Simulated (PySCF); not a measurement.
# C2H6AlNO: core binding energies at several levels of theory, part 2 of 4

PySCF 2.14.0. Atoms count from 0. The steps go on from the part before.

### Step 5. Core-electron binding energies: PBE0, X2C

What the job is given:

```
{"job": {"kind": "xps", "xc": "PBE0"}, "charge": 0, "multiplicity": 1}
C      2.568610     1.063289    -0.437787
N      1.805502     0.214552    -0.317057
Al     0.376502    -1.287577    -0.001604
O     -0.829605    -0.350421     0.798343
C     -1.894364     0.411894     0.359691
H      3.288950     1.862277    -0.548681
H      0.114059    -1.672873    -1.532179
H      1.261496    -2.200674     0.955634
H     -1.672038     1.497710     0.407278
H     -2.788335     0.245077     0.990123
H     -2.192247     0.191891    -0.686527
```

With the program's defaults for keys left out, this is: delta-SCF UKS PBE0, pcX-2 on the ionised atom, pcseg-1 elsewhere, spin-free X2C.

Log:

```text
ground state, core basis on atom 0 (C), 135 functions
  cycle   1  E = -452.22882045  |g| = 7.28e-01
  cycle   2  E = -451.78642417  |g| = 1.59e+00
  cycle   3  E = -452.34401093  |g| = 7.60e-02
  cycle   4  E = -452.34531372  |g| = 4.52e-02
  cycle   5  E = -452.34557403  |g| = 2.95e-02
  cycle   6  E = -452.34575587  |g| = 5.93e-03
  cycle   7  E = -452.34576212  |g| = 9.77e-04
  cycle   8  E = -452.34576342  |g| = 3.54e-04
  E(ground) = -452.34573122 Eh
hole in C 1s of atom 0
  cycle   1  E = -440.99588631  |g| = 1.49e+00
  cycle   2  E = -432.38819924  |g| = 3.16e+00
  cycle   3  E = -440.98450949  |g| = 1.06e+00
  cycle   4  E = -441.35382859  |g| = 6.06e-01
  cycle   5  E = -441.25895935  |g| = 7.23e-01
  cycle   6  E = -441.53876384  |g| = 1.62e-01
  cycle   7  E = -441.54348570  |g| = 1.19e-01
  cycle   8  E = -441.55293591  |g| = 3.83e-02
  cycle   9  E = -441.55368723  |g| = 2.32e-02
  cycle  10  E = -441.55431189  |g| = 1.43e-02
  cycle  11  E = -441.55450531  |g| = 1.15e-02
  cycle  12  E = -441.55459361  |g| = 5.34e-03
  cycle  13  E = -441.55462877  |g| = 1.55e-03
  cycle  14  E = -441.55463761  |g| = 1.51e-03
  cycle  15  E = -441.55464815  |g| = 1.51e-03
  cycle  16  E = -441.55465470  |g| = 4.99e-04
  E(ion) = -441.55463969 Eh   <S^2> = 1.1145   hole on atom = 1.000   binding energy = 293.641 eV
ground state, core basis on atom 1 (N), 135 functions
  cycle   1  E = -452.35504408  |g| = 7.83e-02
  cycle   2  E = -452.35400349  |g| = 7.78e-02
  cycle   3  E = -452.35463223  |g| = 5.55e-02
  cycle   4  E = -452.35527970  |g| = 1.74e-03
  cycle   5  E = -452.35528227  |g| = 3.30e-04
  E(ground) = -452.35549190 Eh
hole in N 1s of atom 1
  cycle   1  E = -436.69689146  |g| = 1.86e+00
  cycle   2  E = -431.65406638  |g| = 2.79e+00
  cycle   3  E = -436.49375958  |g| = 1.31e+00
  cycle   4  E = -437.27833748  |g| = 4.41e-01
  cycle   5  E = -437.37709056  |g| = 1.71e-01
  cycle   6  E = -437.36007390  |g| = 2.11e-01
  cycle   7  E = -437.38980987  |g| = 2.50e-02
  cycle   8  E = -437.38940993  |g| = 3.30e-02
  cycle   9  E = -437.39035699  |g| = 1.06e-02
  cycle  10  E = -437.39062487  |g| = 9.13e-03
  cycle  11  E = -437.39066759  |g| = 9.84e-03
  cycle  12  E = -437.39028123  |g| = 9.99e-03
  cycle  13  E = -437.38938970  |g| = 2.75e-02
  cycle  14  E = -437.38957080  |g| = 2.34e-02
  cycle  15  E = -437.38997009  |g| = 7.81e-03
  cycle  16  E = -437.39002310  |g| = 8.55e-04
  cycle  17  E = -437.38997525  |g| = 8.03e-03
  cycle  18  E = -437.39000122  |g| = 6.09e-03
  cycle  19  E = -437.39003512  |g| = 6.93e-04
  cycle  20  E = -437.39003540  |g| = 3.11e-04
  E(ion) = -437.39045650 Eh   <S^2> = 0.7825   hole on atom = 1.000   binding energy = 407.219 eV
ground state, core basis on atom 2 (Al), 146 functions
  cycle   1  E = -452.38881236  |g| = 1.81e-01
  cycle   2  E = -452.38819247  |g| = 7.31e-02
  cycle   3  E = -452.38632909  |g| = 1.17e-01
  cycle   4  E = -452.38922519  |g| = 1.19e-02
  cycle   5  E = -452.38925115  |g| = 1.95e-03
  cycle   6  E = -452.38925279  |g| = 3.48e-04
  E(ground) = -452.38900784 Eh
hole in Al 1s of atom 2
  cycle   1  E = -393.89902440  |g| = 4.02e+00
  cycle   2  E = -394.43772851  |g| = 1.74e+00
  cycle   3  E = -394.72873889  |g| = 6.48e-01
  cycle   4  E = -394.81410627  |g| = 4.80e-01
  cycle   5  E = -394.90728246  |g| = 9.10e-02
  cycle   6  E = -394.91034673  |g| = 3.55e-02
  cycle   7  E = -394.91085422  |g| = 7.10e-03
  cycle   8  E = -394.91087807  |g| = 1.50e-03
  cycle   9  E = -394.91087911  |g| = 3.21e-04
  E(ion) = -394.91066520 Eh   <S^2> = 0.7518   hole on atom = 1.000   binding energy = 1564.065 eV
hole in Al 2p of atom 2
  cycle   1  E = -449.19887367  |g| = 1.08e+00
  cycle   2  E = -449.29656155  |g| = 7.57e-01
  cycle   3  E = -449.41479721  |g| = 3.59e-01
  cycle   4  E = -449.46612693  |g| = 9.60e-02
  cycle   5  E = -449.46928091  |g| = 4.32e-02
  cycle   6  E = -449.47000012  |g| = 1.20e-02
  cycle   7  E = -449.47006162  |g| = 1.72e-03
  cycle   8  E = -449.47006344  |g| = 4.82e-04
  E(ion) = -449.46985512 Eh   <S^2> = 0.7517   hole on atom = 1.003   binding energy = 79.434 eV
  2p3/2 = 79.185 eV   2p1/2 = 79.623 eV
ground state, core basis on atom 3 (O), 135 functions
  cycle   1  E = -452.37300219  |g| = 8.98e-02
  cycle   2  E = -452.37292451  |g| = 3.06e-02
  cycle   3  E = -452.37274190  |g| = 4.38e-02
  cycle   4  E = -452.37309039  |g| = 6.73e-03
  cycle   5  E = -452.37309960  |g| = 1.25e-03
  cycle   6  E = -452.37309976  |g| = 1.23e-04
  E(ground) = -452.37292942 Eh
hole in O 1s of atom 3
  cycle   1  E = -431.85725237  |g| = 2.24e+00
  cycle   2  E = -431.66467429  |g| = 2.04e+00
  cycle   3  E = -432.65778928  |g| = 2.91e-01
  cycle   4  E = -432.66464927  |g| = 2.06e-01
  cycle   5  E = -432.68234867  |g| = 3.97e-02
  cycle   6  E = -432.68294988  |g| = 7.88e-03
  cycle   7  E = -432.68297967  |g| = 1.73e-03
  cycle   8  E = -432.68298090  |g| = 3.98e-04
  E(ion) = -432.68277286 Eh   <S^2> = 0.7579   hole on atom = 1.000   binding energy = 535.796 eV
ground state, core basis on atom 4 (C), 135 functions
  cycle   1  E = -452.34204362  |g| = 7.69e-02
  cycle   2  E = -452.34130820  |g| = 8.22e-02
  cycle   3  E = -452.34243914  |g| = 2.23e-02
  cycle   4  E = -452.34252700  |g| = 4.13e-03
  cycle   5  E = -452.34253088  |g| = 9.17e-04
  cycle   6  E = -452.34253126  |g| = 3.79e-04
  E(ground) = -452.34241349 Eh
hole in C 1s of atom 4
  cycle   1  E = -441.10529441  |g| = 1.50e+00
  cycle   2  E = -440.56478102  |g| = 1.72e+00
  cycle   3  E = -441.61602645  |g| = 2.70e-01
  cycle   4  E = -441.64593572  |g| = 4.90e-02
  cycle   5  E = -441.64647282  |g| = 3.51e-02
  cycle   6  E = -441.64693860  |g| = 9.27e-03
  cycle   7  E = -441.64696773  |g| = 5.98e-03
  cycle   8  E = -441.64698549  |g| = 1.53e-03
  cycle   9  E = -441.64698801  |g| = 4.38e-04
  E(ion) = -441.64688038 Eh   <S^2> = 0.7643   hole on atom = 1.000   binding energy = 291.040 eV
```

Run time: 42 s. Hardware: 1 thread of Arm Neoverse V1, shared host; peak memory 0.53 GiB.

The holes in one table. −ε is the ground-state orbital energy:

| hole | stands for | environment | ΔSCF (eV; 2p as the shell's mean) | −ε (eV) | ⟨S²⟩ |
| --- | --- | --- | --- | --- | --- |
| C1s on C0 | C0 | nitrilium-type carbon | 293.64 (doubtful) | 281.9 | 1.114 |
| N1s on N1 | N1 | donor nitrogen of a Lewis adduct | 407.22 | 394.2 | 0.782 |
| Al1s on Al2 | Al2 | aluminium bonded to N, O, 2 H | 1564.07 | 1529.7 | 0.752 |
| Al2p on Al2 | Al2 | aluminium bonded to N, O, 2 H | 79.33 | 72.5 | 0.752 |
| O1s on O3 | O3 | oxygen bonded to C, Al | 535.80 | 521.4 | 0.758 |
| C1s on C4 | C4 | methyl carbon bonded to O | 291.04 | 278.8 | 0.764 |

Doubtful: the ion did not converge, its hole moved, or its ⟨S²⟩ is well above 0.75.

With the spin-orbit splitting: Al2 2p3/2 79.19, 2p1/2 79.62 eV. The table gives each 2p level as the mean over the whole 2p shell (two parts 2p3/2, one part 2p1/2), which differs a little from the single hole in the log.

### Step 6. Core-electron binding energies: PBE, X2C

Same as in step 5 but for these lines:

```diff
@@ -1,2 +1,2 @@
-{"job": {"kind": "xps", "xc": "PBE0"}, "charge": 0, "multiplicity": 1}
+{"job": {"kind": "xps", "xc": "PBE"}, "charge": 0, "multiplicity": 1}
 C      2.568610     1.063289    -0.437787
```

Method: delta-SCF UKS PBE, pcX-2 on the ionised atom, pcseg-1 elsewhere, spin-free X2C.

Log:

```text
ground state, core basis on atom 0 (C), 135 functions
  cycle   1  E = -452.17017705  |g| = 8.20e-01
  cycle   2  E = -445.69816398  |g| = 3.47e+00
  cycle   3  E = -452.16978916  |g| = 7.59e-01
  cycle   4  E = -452.24013004  |g| = 5.87e-01
  cycle   5  E = -452.30930406  |g| = 2.21e-01
  cycle   6  E = -452.31906231  |g| = 4.12e-02
  cycle   7  E = -452.31951392  |g| = 1.14e-02
  cycle   8  E = -452.31955222  |g| = 4.68e-03
  cycle   9  E = -452.31955852  |g| = 7.32e-04
  cycle  10  E = -452.31955791  |g| = 2.59e-04
  E(ground) = -452.31948298 Eh
hole in C 1s of atom 0
  cycle   1  E = -440.99116899  |g| = 1.51e+00
  cycle   2  E = -431.67223421  |g| = 3.35e+00
  cycle   3  E = -440.71737011  |g| = 1.30e+00
  cycle   4  E = -441.17669257  |g| = 8.95e-01
  cycle   5  E = -437.20474414  |g| = 2.13e+00
  cycle   6  E = -441.07845960  |g| = 7.99e-01
  cycle   7  E = -441.35678041  |g| = 5.98e-01
  cycle   8  E = -441.25386223  |g| = 6.71e-01
  cycle   9  E = -441.28929560  |g| = 6.31e-01
  cycle  10  E = -441.55672555  |g| = 1.15e-01
  cycle  11  E = -441.55850588  |g| = 1.10e-01
  cycle  12  E = -441.56478371  |g| = 4.65e-02
  cycle  13  E = -441.56565528  |g| = 3.08e-02
  cycle  14  E = -441.56635860  |g| = 9.48e-03
  cycle  15  E = -441.56643024  |g| = 1.94e-03
  cycle  16  E = -441.56643211  |g| = 1.48e-03
  cycle  17  E = -441.56643477  |g| = 6.09e-04
  cycle  18  E = -441.56643497  |g| = 5.47e-04
  cycle  19  E = -441.56643445  |g| = 4.06e-05
  E(ion) = -441.56636804 Eh   <S^2> = 1.0326   hole on atom = 1.000   binding energy = 292.607 eV
ground state, core basis on atom 1 (N), 135 functions
  cycle   1  E = -452.32860684  |g| = 9.77e-02
  cycle   2  E = -452.32480984  |g| = 1.40e-01
  cycle   3  E = -452.32689649  |g| = 9.78e-02
  cycle   4  E = -452.32894214  |g| = 9.33e-03
  cycle   5  E = -452.32895966  |g| = 1.32e-03
  cycle   6  E = -452.32896048  |g| = 4.01e-04
  E(ground) = -452.32921076 Eh
hole in N 1s of atom 1
  cycle   1  E = -436.68907136  |g| = 1.87e+00
  cycle   2  E = -430.99302647  |g| = 3.07e+00
  cycle   3  E = -436.18352874  |g| = 1.50e+00
  cycle   4  E = -437.22065599  |g| = 5.85e-01
  cycle   5  E = -433.52647666  |g| = 1.88e+00
  cycle   6  E = -437.34063728  |g| = 3.51e-01
  cycle   7  E = -433.24606747  |g| = 1.88e+00
  cycle   8  E = -433.37405055  |g| = 1.87e+00
  cycle   9  E = -433.29326603  |g| = 1.88e+00
  cycle  10  E = -433.29336692  |g| = 1.89e+00
  cycle  11  E = -433.34684606  |g| = 1.92e+00
  cycle  12  E = -433.52472712  |g| = 1.93e+00
  cycle  13  E = -433.42799455  |g| = 1.92e+00
  cycle  14  E = -433.85120629  |g| = 1.96e+00
  cycle  15  E = -437.22020676  |g| = 6.49e-01
  cycle  16  E = -436.37424004  |g| = 1.23e+00
  cycle  17  E = -436.87934119  |g| = 9.88e-01
  cycle  18  E = -437.38343899  |g| = 1.02e-01
  cycle  19  E = -436.01423448  |g| = 1.34e+00
  cycle  20  E = -435.71791652  |g| = 1.46e+00
  cycle  21  E = -434.18339116  |g| = 1.92e+00
  cycle  22  E = -435.34188410  |g| = 1.60e+00
  cycle  23  E = -436.21015557  |g| = 1.22e+00
  cycle  24  E = -436.11835650  |g| = 1.25e+00
  cycle  25  E = -436.01255123  |g| = 1.31e+00
  cycle  26  E = -435.87221064  |g| = 1.36e+00
  cycle  27  E = -436.47811689  |g| = 1.04e+00
  cycle  28  E = -436.60021129  |g| = 9.60e-01
  cycle  29  E = -436.70821893  |g| = 1.06e+00
  cycle  30  E = -437.24215302  |g| = 4.14e-01
  cycle  31  E = -437.09381623  |g| = 5.84e-01
  cycle  32  E = -437.39557600  |g| = 7.36e-02
  cycle  33  E = -437.38766810  |g| = 1.15e-01
  cycle  34  E = -437.39722031  |g| = 4.01e-02
  cycle  35  E = -437.39881538  |g| = 7.20e-03
  cycle  36  E = -437.39884501  |g| = 4.38e-03
  cycle  37  E = -437.39883071  |g| = 6.05e-03
  cycle  38  E = -437.39886373  |g| = 1.37e-03
  cycle  39  E = -437.39885878  |g| = 2.64e-03
  cycle  40  E = -437.39886387  |g| = 1.26e-03
  cycle  41  E = -437.39886488  |g| = 5.93e-04
  cycle  42  E = -437.39886542  |g| = 1.33e-04
  E(ion) = -437.39937294 Eh   <S^2> = 1.0152   hole on atom = 1.000   binding energy = 406.262 eV
ground state, core basis on atom 2 (Al), 146 functions
  cycle   1  E = -452.36290514  |g| = 2.32e-01
  cycle   2  E = -452.36077074  |g| = 1.17e-01
  cycle   3  E = -452.34998793  |g| = 2.49e-01
  cycle   4  E = -452.36327556  |g| = 3.18e-02
  cycle   5  E = -452.36346862  |g| = 1.04e-02
  cycle   6  E = -452.36348887  |g| = 1.37e-03
  cycle   7  E = -452.36348981  |g| = 3.67e-04
  E(ground) = -452.36314883 Eh
hole in Al 1s of atom 2
  cycle   1  E = -393.89754871  |g| = 4.04e+00
  cycle   2  E = -393.71981758  |g| = 2.32e+00
  cycle   3  E = -393.99652475  |g| = 1.38e+00
  cycle   4  E = -394.59321619  |g| = 8.58e-01
  cycle   5  E = -394.85444913  |g| = 3.94e-01
  cycle   6  E = -394.91045565  |g| = 1.47e-01
  cycle   7  E = -394.91962459  |g| = 3.86e-02
  cycle   8  E = -394.92026252  |g| = 1.03e-02
  cycle   9  E = -394.92032061  |g| = 2.14e-03
  cycle  10  E = -394.92032276  |g| = 6.64e-04
  cycle  11  E = -394.92032280  |g| = 1.06e-04
  E(ion) = -394.92002601 Eh   <S^2> = 0.7514   hole on atom = 1.000   binding energy = 1563.107 eV
hole in Al 2p of atom 2
  cycle   1  E = -449.17569830  |g| = 1.08e+00
  cycle   2  E = -449.00507119  |g| = 1.10e+00
  cycle   3  E = -449.22774297  |g| = 7.11e-01
  cycle   4  E = -449.43244617  |g| = 2.04e-01
  cycle   5  E = -449.44200693  |g| = 1.51e-01
  cycle   6  E = -449.45083942  |g| = 3.55e-02
  cycle   7  E = -449.45146600  |g| = 8.28e-03
  cycle   8  E = -449.45149653  |g| = 1.80e-03
  cycle   9  E = -449.45149881  |g| = 5.29e-04
  cycle  10  E = -449.45149866  |g| = 1.07e-04
  E(ion) = -449.45120771 Eh   <S^2> = 0.7515   hole on atom = 1.003   binding energy = 79.238 eV
  2p3/2 = 78.970 eV   2p1/2 = 79.420 eV
ground state, core basis on atom 3 (O), 135 functions
  cycle   1  E = -452.34644407  |g| = 1.13e-01
  cycle   2  E = -452.34594403  |g| = 5.79e-02
  cycle   3  E = -452.34453032  |g| = 1.03e-01
  cycle   4  E = -452.34650183  |g| = 2.33e-02
  cycle   5  E = -452.34661524  |g| = 4.00e-03
  cycle   6  E = -452.34661756  |g| = 3.77e-04
  E(ground) = -452.34637711 Eh
hole in O 1s of atom 3
  cycle   1  E = -431.83402514  |g| = 2.26e+00
  cycle   2  E = -431.11585053  |g| = 2.44e+00
  cycle   3  E = -432.58984995  |g| = 4.62e-01
  cycle   4  E = -432.52115606  |g| = 5.62e-01
  cycle   5  E = -432.65962403  |g| = 9.47e-02
  cycle   6  E = -432.66322888  |g| = 1.29e-02
  cycle   7  E = -432.66329598  |g| = 5.12e-03
  cycle   8  E = -432.66330785  |g| = 9.18e-04
  cycle   9  E = -432.66330772  |g| = 2.36e-04
  E(ion) = -432.66301680 Eh   <S^2> = 0.7564   hole on atom = 1.000   binding energy = 535.612 eV
ground state, core basis on atom 4 (C), 135 functions
  cycle   1  E = -452.31617636  |g| = 8.90e-02
  cycle   2  E = -452.31419544  |g| = 1.17e-01
  cycle   3  E = -452.31632505  |g| = 4.44e-02
  cycle   4  E = -452.31666907  |g| = 1.26e-02
  cycle   5  E = -452.31670490  |g| = 3.40e-03
  cycle   6  E = -452.31670676  |g| = 1.16e-03
  cycle   7  E = -452.31670616  |g| = 6.48e-05
  E(ground) = -452.31652506 Eh
hole in C 1s of atom 4
  cycle   1  E = -441.09095540  |g| = 1.51e+00
  cycle   2  E = -438.33511992  |g| = 2.58e+00
  cycle   3  E = -441.25244824  |g| = 9.10e-01
  cycle   4  E = -441.52223567  |g| = 5.53e-01
  cycle   5  E = -441.62867180  |g| = 1.23e-01
  cycle   6  E = -441.63374965  |g| = 5.64e-02
  cycle   7  E = -441.63467322  |g| = 3.17e-02
  cycle   8  E = -441.63512192  |g| = 3.49e-03
  cycle   9  E = -441.63512885  |g| = 7.06e-04
  cycle  10  E = -441.63512890  |g| = 2.52e-04
  E(ion) = -441.63497881 Eh   <S^2> = 0.7616   hole on atom = 1.000   binding energy = 290.660 eV
```

Run time: 26 s. Hardware: 1 thread of Arm Neoverse V1, shared host; peak memory 0.53 GiB.

The holes in one table. −ε is the ground-state orbital energy:

| hole | stands for | environment | ΔSCF (eV; 2p as the shell's mean) | −ε (eV) | ⟨S²⟩ |
| --- | --- | --- | --- | --- | --- |
| C1s on C0 | C0 | nitrilium-type carbon | 292.61 (doubtful) | 272.4 | 1.033 |
| N1s on N1 | N1 | donor nitrogen of a Lewis adduct | 406.26 (doubtful) | 383.1 | 1.015 |
| Al1s on Al2 | Al2 | aluminium bonded to N, O, 2 H | 1563.11 | 1508.4 | 0.751 |
| Al2p on Al2 | Al2 | aluminium bonded to N, O, 2 H | 79.12 | 67.7 | 0.751 |
| O1s on O3 | O3 | oxygen bonded to C, Al | 535.61 | 509.2 | 0.756 |
| C1s on C4 | C4 | methyl carbon bonded to O | 290.66 | 269.6 | 0.762 |

Doubtful: the ion did not converge, its hole moved, or its ⟨S²⟩ is well above 0.75.

With the spin-orbit splitting: Al2 2p3/2 78.97, 2p1/2 79.42 eV. The table gives each 2p level as the mean over the whole 2p shell (two parts 2p3/2, one part 2p1/2), which differs a little from the single hole in the log.

(Continued in part 3 of 4.)
